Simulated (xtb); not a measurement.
# doublet CH6BNSi+ in xtb

Wanted: energy and one-electron properties of CH6BNSi+.

The calculation is run with xtb 6.7.1.

2 further runs of the same task are left out: 2 set aside as unsound or not needed.

### 1 The structure to begin with

CH6BNSi+ has 10 atoms, charge +1, and is taken as a doublet. As SMILES of the parent species, `CB1N[SiH2]1`. Geometry: optimised at GFN2-xTB.

Bond lengths: C1–B2 1.573 Å, B2–N3 1.377 Å, B2–Si4 1.910 Å, N3–Si4 1.783 Å, C1–H5 1.088 Å, C1–H6 1.089 Å, C1–H7 1.089 Å, N3–H8 1.008 Å, Si4–H9 1.468 Å, Si4–H10 1.468 Å. Some angles: C1–B2–N3 137.1°, C1–B2–Si4 159.6°, N3–B2–Si4 63.3°, B2–N3–Si4 73.1°, B2–Si4–N3 43.6°, B2–C1–H5 112.9°, B2–C1–H6 110.0°, B2–C1–H7 112.0°, B2–N3–H8 141.0°, Si4–N3–H8 145.9°.

### 2 The run

Input file input.inp:

```
$scc
   broydamp=0.6
   guess=sad
$end
```

Input file struc.xyz:

```xyz
10
start
C     -1.203020     0.705990    -1.042340
B     -0.115760     0.113040    -0.072660
N      0.420280    -1.124270     0.205360
Si     1.263790     0.051490     1.246220
H     -1.723550     1.563410    -0.620610
H     -0.733240     1.045140    -1.964620
H     -1.950440    -0.036140    -1.318720
H      0.338760    -2.091520    -0.064790
H      1.079710    -0.305430     2.658450
H      2.706380     0.026990     0.976710
```

Started as:

```bash
$ xtb struc.xyz --gfn 1 -v --fod --chrg 1 --uhf 1 --acc 0.3 --iterations 5 --input input.inp > xtb.out
```

Output:

```text
* xtb version 6.7.1
$$$$$$$$$$$$$$$$$$$$$$$$$$$$$$$$$$$$$$$$$$$$$$$$$$$$$$$$$$$$$$$$$$$$$$$$
 CONSTRAINTS & SCANS: DEBUG SECTION
$$$$$$$$$$$$$$$$$$$$$$$$$$$$$$$$$$$$$$$$$$$$$$$$$$$$$$$$$$$$$$$$$$$$$$$$
   ID    Z sym.   atoms
    1    6 C      1
    2    5 B      2
    3    7 N      3
    4   14 Si     4
    5    1 H      5-10
$$$$$$$$$$$$$$$$$$$$$$$$$$$$$$$$$$$$$$$$$$$$$$$$$$$$$$$$$$$$$$$$$$$$$$$$

           -------------------------------------------------
          |                Calculation Setup                |
           -------------------------------------------------

          program call               : xtb struc.xyz --gfn 1 -v --fod --chrg 1 --uhf 1 --acc 0.3 --iterations 5 --input input.inp
          coordinate file            : struc.xyz
          xtbhome directory          : .
          path for xtb               : <dir>
          xcontrol input file        : input.inp
          omp threads                :                     1

           -------------------------------------------------
          |                 G F N 1 - x T B                 |
           -------------------------------------------------

[... 2 lines left out ...]
        zeta-weighting                 0.000000
[... 33 lines left out ...]
          :  -> SCF convergence          0.3000000E-06 Eh   :
          :  -> wf. convergence          0.6000000E-05 e    :
[... 12 lines left out ...]
   *** convergence criteria cannot be satisfied within 5 iterations ***
[... 1 line left out ...]
         #    Occupation            Energy/Eh            Energy/eV
      -------------------------------------------------------------
         1        2.0000           -0.9582554             -26.0755
       ...           ...                  ...                  ...
         5        1.9976           -0.7063768             -19.2215
         6        1.9969           -0.7026293             -19.1195
         7        1.9963           -0.6998957             -19.0451
[... 8 lines of this table left out ...]
        16        0.0000           -0.3016768              -8.2090
       ...           ...                  ...                  ...
        33                          1.3065763              35.5538
      -------------------------------------------------------------
                  HL-Gap            0.1276843 Eh            3.4745 eV
             Fermi-level           -0.5682572 Eh          -15.4631 eV

 SCC (total)                   0 d,  0 h,  0 min,  0.005 sec
 SCC setup                      ...        0 min,  0.000 sec (  1.209%)
 Dispersion                     ...        0 min,  0.000 sec (  1.118%)
 classical contributions        ...        0 min,  0.000 sec (  0.121%)
 integral evaluation            ...        0 min,  0.001 sec ( 26.725%)
 iterations                     ...        0 min,  0.001 sec ( 23.172%)
 molecular gradient             ...        0 min,  0.002 sec ( 45.100%)
 printout                       ...        0 min,  0.000 sec (  2.346%)

########################################################################
[ERROR] Program stopped due to fatal error
-3- Single point calculation terminated
-2- xtb_calculator_singlepoint: Electronic structure method terminated
-1- scf: Self consistent charge iterator did not converge
########################################################################
```

Standard error:

```text
ERROR STOP
Error termination. Backtrace:
abnormal termination of xtb
```

It took 0.021 s on 1 thread of Arm Neoverse V2, shared host.

### 3 Diagnosis

No converged result was reached.

The telling line is `1- scf: Self consistent charge iterator did not converge`. The cause is that the iteration cap is too low for convergence. To mend it: iteration cap at its default in place of 5.
